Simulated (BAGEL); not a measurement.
# UHF/cc-pVDZ (density fitting with qzvpp-jkfit) run of SiNH2Cl2O (SMILES N[Si]([O])(Cl)Cl)

Aim: the vertical doublet–quartet gap of SiNH2Cl2O at UHF/cc-pVDZ (density fitting with qzvpp-jkfit), from 2 runs. 

The calculation is run with BAGEL 1.2.2.

5 further runs of the same task are left out: 5 that didn't finish.

## Step 1: The system as given

SiNH2Cl2O has 7 atoms, charge 0, and is taken as a doublet. SMILES: `N[Si]([O])(Cl)Cl`. The shape is that of a PBE0-D4/def2-TZVP optimisation. This is one conformer, not always the lowest.

Bond lengths: N1–Si2 1.706 Å, Si2–O3 1.616 Å, Si2–Cl4 2.028 Å, Si2–Cl5 2.028 Å, N1–H6 1.009 Å, N1–H7 1.009 Å. Angles: N1–Si2–O3 100.7°, N1–Si2–Cl4 110.0°, N1–Si2–Cl5 109.9°, O3–Si2–Cl4 113.4°, O3–Si2–Cl5 113.4°, Cl4–Si2–Cl5 109.1°, Si2–N1–H6 119.9°, Si2–N1–H7 119.9°, H6–N1–H7 112.5°.

## Step 2: A single-point energy at UHF/cc-pVDZ (density fitting with qzvpp-jkfit)

The input, input.json:

```json
{ "bagel": [

{
  "title": "molecule",
  "basis": "cc-pvdz.json",
  "df_basis": "qzvpp-jkfit",
  "angstrom": true,
  "geometry": [
    { "atom": "N", "xyz": [       0.430000,      -0.083200,       0.976600 ] },
    { "atom": "Si", "xyz": [      -0.271600,       0.056200,      -0.572500 ] },
    { "atom": "O", "xyz": [       0.783100,      -0.791700,      -1.455700 ] },
    { "atom": "Cl", "xyz": [      -2.137300,      -0.738800,      -0.562700 ] },
    { "atom": "Cl", "xyz": [      -0.384500,       2.009200,      -1.107200 ] },
    { "atom": "H", "xyz": [       1.264300,       0.438800,       1.199800 ] },
    { "atom": "H", "xyz": [       0.377400,      -0.958600,       1.475900 ] }
  ]
},

{
  "title": "uhf",
  "nopen": 1
},

{
  "title": "print",
  "file": "orbitals.molden",
  "orbitals": true
}

]}
```

The basis set cc-pVDZ is read from a file made from the Basis Set Exchange's data (not shown).

The run is started by

```sh
$ BAGEL_NUM_THREADS=1 BAGEL input.json > input.out
```

Log:

```text
* using 1 threads per process

  ===============================================================
  ===============================================================

  *** Geometry ***

  { "atom" : "N", "xyz" : [      0.812582,     -0.157225,      1.845507 ] },
  { "atom" : "Si", "xyz" : [     -0.513250,      0.106203,     -1.081868 ] },
  { "atom" : "O", "xyz" : [      1.479845,     -1.496096,     -2.750874 ] },
  { "atom" : "Cl", "xyz" : [     -4.038912,     -1.396130,     -1.063349 ] },
  { "atom" : "Cl", "xyz" : [     -0.726600,      3.796838,     -2.092305 ] },
  { "atom" : "H", "xyz" : [      2.389181,      0.829212,      2.267293 ] },
  { "atom" : "H", "xyz" : [      0.713183,     -1.811491,      2.789047 ] },

  Number of auxiliary basis functions:      574

  Since a DF basis is specified, we compute 2- and 3-index integrals:
    o Being stored without compression. Storage requirement is 0.039 GB

  Number of basis functions:       92
  Number of electrons      :       65

    * METHOD: MOLECULE                             0.37

  *** Open-shell HF ***

  === Nuclear Repulsion ===
   364.1527286513

      * DIIS with orbital gradients will be used.

  === UHF iteration (cc-pvdz.json) ===
      0      -1337.90042250          0.03853152           0.32
      1      -1337.83886014          0.04867289           0.32
      2      -1337.59997017          0.04491052           0.32
      3      -1338.47127262          0.01299045           0.32
      4      -1338.53111831          0.00451370           0.32
      5      -1338.53979043          0.00165412           0.32
      6      -1338.54195879          0.00048052           0.32
      7      -1338.54228149          0.00035818           0.32
      8      -1338.54248504          0.00027168           0.32
      9      -1338.54268232          0.00019324           0.31
[... 32 lines of this table left out ...]
     42      -1338.54287562          0.00000003           0.31
     43      -1338.54287562          0.00000002           0.31
     44      -1338.54287562          0.00000001           0.32
     45      -1338.54287562          0.00000001           0.32
    * SCF iteration converged.

    * S^2 (UHF) is 0.7578

    * Permanent dipole moment:
           (   -0.414677,     0.136272,    -0.645385) a.u.

    * METHOD: UHF                                 14.67

    * METHOD: PRINT                                0.02

  ===============================================================
```

Run time: 15 s. Hardware: 1 thread of Arm Neoverse V1, shared host; peak memory 0.16 GiB.

## Step 3: The quartet, same level

The input, hf.json:

```json
{ "bagel": [

{
  "title": "molecule",
  "basis": "cc-pvdz.json",
  "df_basis": "qzvpp-jkfit",
  "angstrom": true,
  "geometry": [
    { "atom": "N", "xyz": [    0.430000,   -0.083200,    0.976600 ] },
    { "atom": "Si", "xyz": [   -0.271600,    0.056200,   -0.572500 ] },
    { "atom": "O", "xyz": [    0.783100,   -0.791700,   -1.455700 ] },
    { "atom": "Cl", "xyz": [   -2.137300,   -0.738800,   -0.562700 ] },
    { "atom": "Cl", "xyz": [   -0.384500,    2.009200,   -1.107200 ] },
    { "atom": "H", "xyz": [    1.264300,    0.438800,    1.199800 ] },
    { "atom": "H", "xyz": [    0.377400,   -0.958600,    1.475900 ] }
  ]
},
{ "title": "uhf", "nopen": 3 },
{ "title": "print", "file": "orbitals.molden", "orbitals": true }

]}
```

The basis set cc-pVDZ is read from a file made from the Basis Set Exchange's data (not shown).

The run is started by

```sh
$ BAGEL_NUM_THREADS=1 BAGEL hf.json > hf.out
```

Log:

```text
* using 1 threads per process

  ===============================================================
  ===============================================================

  *** Geometry ***

  { "atom" : "N", "xyz" : [      0.812582,     -0.157225,      1.845507 ] },
  { "atom" : "Si", "xyz" : [     -0.513250,      0.106203,     -1.081868 ] },
  { "atom" : "O", "xyz" : [      1.479845,     -1.496096,     -2.750874 ] },
  { "atom" : "Cl", "xyz" : [     -4.038912,     -1.396130,     -1.063349 ] },
  { "atom" : "Cl", "xyz" : [     -0.726600,      3.796838,     -2.092305 ] },
  { "atom" : "H", "xyz" : [      2.389181,      0.829212,      2.267293 ] },
  { "atom" : "H", "xyz" : [      0.713183,     -1.811491,      2.789047 ] },

  Number of auxiliary basis functions:      574

  Since a DF basis is specified, we compute 2- and 3-index integrals:
    o Being stored without compression. Storage requirement is 0.039 GB

  Number of basis functions:       92
  Number of electrons      :       65

    * METHOD: MOLECULE                             0.37

  *** Open-shell HF ***

  === Nuclear Repulsion ===
   364.1527286513

      * DIIS with orbital gradients will be used.

  === UHF iteration (cc-pvdz.json) ===
      0      -1337.74158049          0.03216721           0.31
      1      -1337.55302863          0.04526194           0.31
      2      -1337.18072467          0.04973499           0.31
      3      -1338.16760845          0.01147760           0.31
      4      -1338.23383800          0.00530235           0.31
      5      -1338.25513803          0.00324301           0.31
      6      -1338.27512114          0.00169998           0.31
      7      -1338.28144426          0.00132806           0.31
      8      -1338.29200174          0.00073507           0.30
      9      -1338.29231732          0.00084600           0.31
[... 26 lines of this table left out ...]
     36      -1338.29497654          0.00000002           0.31
     37      -1338.29497654          0.00000001           0.32
     38      -1338.29497654          0.00000001           0.32
     39      -1338.29497654          0.00000001           0.32
    * SCF iteration converged.

    * S^2 (UHF) is 3.7635

    * Permanent dipole moment:
           (    0.374949,    -0.190566,     0.248461) a.u.

    * METHOD: UHF                                 12.75

    * METHOD: PRINT                                0.02

  ===============================================================
```

Wall time 14 s (1 thread of Arm Neoverse V1, shared host); peak memory 0.16 GiB.

## Step 4: Results

At UHF/cc-pVDZ (density fitting with qzvpp-jkfit):

| quantity | value |
| --- | --- |
| doublet: total energy | -1338.54288 Eh |
| doublet: dipole moment | 1.98 D |
| doublet: ⟨S²⟩ | 0.758 |
| quartet: total energy | -1338.29498 Eh |
| quartet: dipole moment | 1.24 D |
| quartet: ⟨S²⟩ | 3.764 |
| vertical energy of the quartet above the doublet | 6.746 eV |

**Reading.** At this shape the quartet lies 6.75 eV (651 kJ/mol) above the doublet.
